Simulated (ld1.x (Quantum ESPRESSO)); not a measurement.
# Chlorine: generating and testing a TM potential

Task: generate the file, and judge it by its errors in other configurations, its logarithmic derivatives, its ghosts and its cutoff.

Method: ld1.x (Quantum ESPRESSO) 7.5, LDA (PW92), scalar-relativistic.

**1. Settings**

Typed settings, in words:

```json
{
  "element": "chlorine (Cl, Z = 17)",
  "type": "norm-conserving Troullier–Martins (Kleinman–Bylander form)",
  "frozen core": "[Ne]",
  "valence charge": "7",
  "reference configuration": "3s2 3p5",
  "partial waves": "3s (bound): rc 1.35 bohr; 3p (bound): rc 1.10 bohr; 3d channel at 0.4 Ry: rc 1.05 bohr",
  "local potential": "all-electron potential smoothed inside 1.25 bohr (lloc = -1)",
  "core correction": "Bessel-smoothed model core inside 1.00 bohr"
}
```

**2. The generation run**

File Cl.in:

```
 &input
   title='Cl', zed=17., rel=1, dft='PW', iswitch=3,
   config='[Ne] 3s2 3p5 3d-2',
   nld=3, rlderiv=1.50, eminld=-4.0, emaxld=5.0, deld=0.02
 /
 &inputp
   pseudotype=2, tm=.true., lloc=-1, rcloc=1.25,
   nlcc=.true., new_core_ps=.true., rcore=1.00,
   file_pseudopw='Cl.UPF', file_wfcaegen='ae.wfc', file_wfcncgen='nc.wfc', file_beta='beta', file_chi='chi'
 /
3
3S  1  0   2.00   0.00  1.35  1.35  0.0
3P  2  1   5.00   0.00  1.10  1.10  0.0
3D  3  2  -2.00   0.40  1.05  1.05  0.0
 &test
   configts(1)='3s2 3p5'
 /
```

Started as:

```bash
ld1.x < Cl.in > Cl.out
```

Output in Cl.out (without the banner and most projector matrices):

```text
     Program LD1 v.7.5
     --------------------------- All-electron run ----------------------------

     Cl
     scalar relativistic calculation

     atomic number is 17.00
     dft =PW   lsd =0 sic =0 latt =0  beta=0.20 tr2=1.0E-14
     Exchange-correlation= PW
                           (   1   4   0   0   0   0   0)
     mesh =1157 r(mesh) = 101.16842 a.u. xmin = -7.00 dx = 0.01250
     1 Ry =  13.60569312 eV, c = 137.03599908

     n l     nl                  e(Ry)          e(Ha)          e(eV)
     1 0     1S 1( 2.00)      -201.5280      -100.7640     -2741.9275
     2 0     2S 1( 2.00)       -18.5011        -9.2506      -251.7203
     2 1     2P 1( 6.00)       -14.0841        -7.0421      -191.6240
     3 0     3S 1( 2.00)        -1.5209        -0.7604       -20.6924
     3 1     3P 1( 5.00)        -0.6396        -0.3198        -8.7016

     final scf error:  8.0E-15 reached in  30 iterations

     Etot =    -920.234044 Ry,    -460.117022 Ha,  -12520.422001 eV

     Ekin =     923.658374 Ry,     461.829187 Ha,   12567.012387 eV
     Encl =   -2197.103965 Ry,   -1098.551983 Ha,  -29893.122308 eV
     Eh   =     406.638600 Ry,     203.319300 Ha,    5532.600003 eV
     Exc  =     -53.427053 Ry,     -26.713526 Ha,    -726.912083 eV

     normalization and overlap integrals

     s(1S/1S) =  1.000000  <r> =   0.0912  <r2> =    0.0112  r(max) =   0.0596
     s(2S/2S) =  1.000000  <r> =   0.4460  <r2> =    0.2364  r(max) =   0.3649
     s(2P/2P) =  1.000000  <r> =   0.4077  <r2> =    0.2073  r(max) =   0.3025
     s(3S/3S) =  1.000000  <r> =   1.5360  <r2> =    2.7525  r(max) =   1.2735
     s(3P/3P) =  1.000000  <r> =   1.8447  <r2> =    4.1117  r(max) =   1.4252

     ------------------------ End of All-electron run ------------------------

     --------------------- Generating NC pseudopotential ---------------------

      Generating local potential from pseudized AE potential:
      Matching radius rcloc =   1.2500

      Local pseudo, rcloc= 1.242 Estimated cut-off energy=    15.86 Ry

      Computing core charge for nlcc:

       r > 1.00 : true rho core
      Core charge pseudized with two Bessel functions
      Integrated core pseudo-charge :   2.63

      Wfc   3S  rcut= 1.339  Using Troullier-Martins method

      Wfc   3P  rcut= 1.096  Using Troullier-Martins method

      Wfc   3D  rcut= 1.043  Using Troullier-Martins method

     ------------------- End of pseudopotential generation -------------------

     [... the all-electron block is printed once more ...]


     Computing logarithmic derivative in   1.50766
     Computing logarithmic derivative in   1.50766
     Computing the partial wave expansion
     R is outside the sphere for l=    0 j= 0.00
     R is outside the sphere for l=    1 j= 0.00
     R is outside the sphere for l=    2 j= 0.00

     ---------------------- Testing the pseudopotential ----------------------

     Cl
     scalar relativistic calculation

     atomic number is 17.00   valence charge is  7.00
     dft =PW   lsd =0 sic =0 latt =0  beta=0.20 tr2=1.0E-14
     mesh =1157 r(mesh) = 101.16842 xmin = -7.00 dx = 0.01250

     n l     nl             e AE (Ry)        e PS (Ry)    De AE-PS (Ry)
     1 0     3S   1( 2.00)       -1.52086       -1.52088        0.00002
     2 1     3P   1( 5.00)       -0.63955       -0.63954       -0.00002

     eps = 6.8E-15  iter =  4

     Etot =    -920.234044 Ry,    -460.117022 Ha,  -12520.422001 eV
     Etotps =   -34.382331 Ry,     -17.191166 Ha,    -467.795447 eV

     Ekin =      10.918845 Ry,       5.459422 Ha,     148.558453 eV
     Encl =     -65.441672 Ry,     -32.720836 Ha,    -890.379301 eV
     Ehrt =      25.280369 Ry,      12.640185 Ha,     343.956943 eV
     Ecxc =     -10.471895 Ry,      -5.235947 Ha,    -142.477383 eV
     (Ecc =      -4.349804 Ry,      -2.174902 Ha,     -59.182094 eV)
     Epseu=       5.332021 Ry,       2.666010 Ha,      72.545841 eV

     ---------------------- End of pseudopotential test ----------------------
```

Run time: 1.3 s. Hardware: 1 thread of Neoverse-V1, shared host. This counts the later configuration tests of the new file too.

All-electron and pseudo partial waves u(r) = r·R(r), from the program's wave files:

```
r (bohr)    3p AE   3p PS
   0.068  -0.1176  0.0074
   0.135  -0.2696  0.0284
   0.202  -0.3524  0.0609
   0.270  -0.3584  0.1025
   0.338  -0.3043  0.1488
   0.405  -0.2133  0.1958
   0.473  -0.1003  0.2424
   0.540   0.0188  0.2868
   0.608   0.1389  0.3312
   0.675   0.2506  0.3762
   0.742   0.3525  0.4245
   0.810   0.4442  0.4780
   0.878   0.5233  0.5351
   0.945   0.5890  0.5915
   1.013   0.6437  0.6439
   1.080   0.6867  0.6867
   1.148   0.7202  0.7202
   1.215   0.7442  0.7442
   1.283   0.7604  0.7604
   1.350   0.7696  0.7696
   1.418   0.7728  0.7728
   1.485   0.7709  0.7709
   1.553   0.7646  0.7646
   1.620   0.7549  0.7549
   1.688   0.7421  0.7421
   1.755   0.7271  0.7271
```

[end of part 1 of 2]
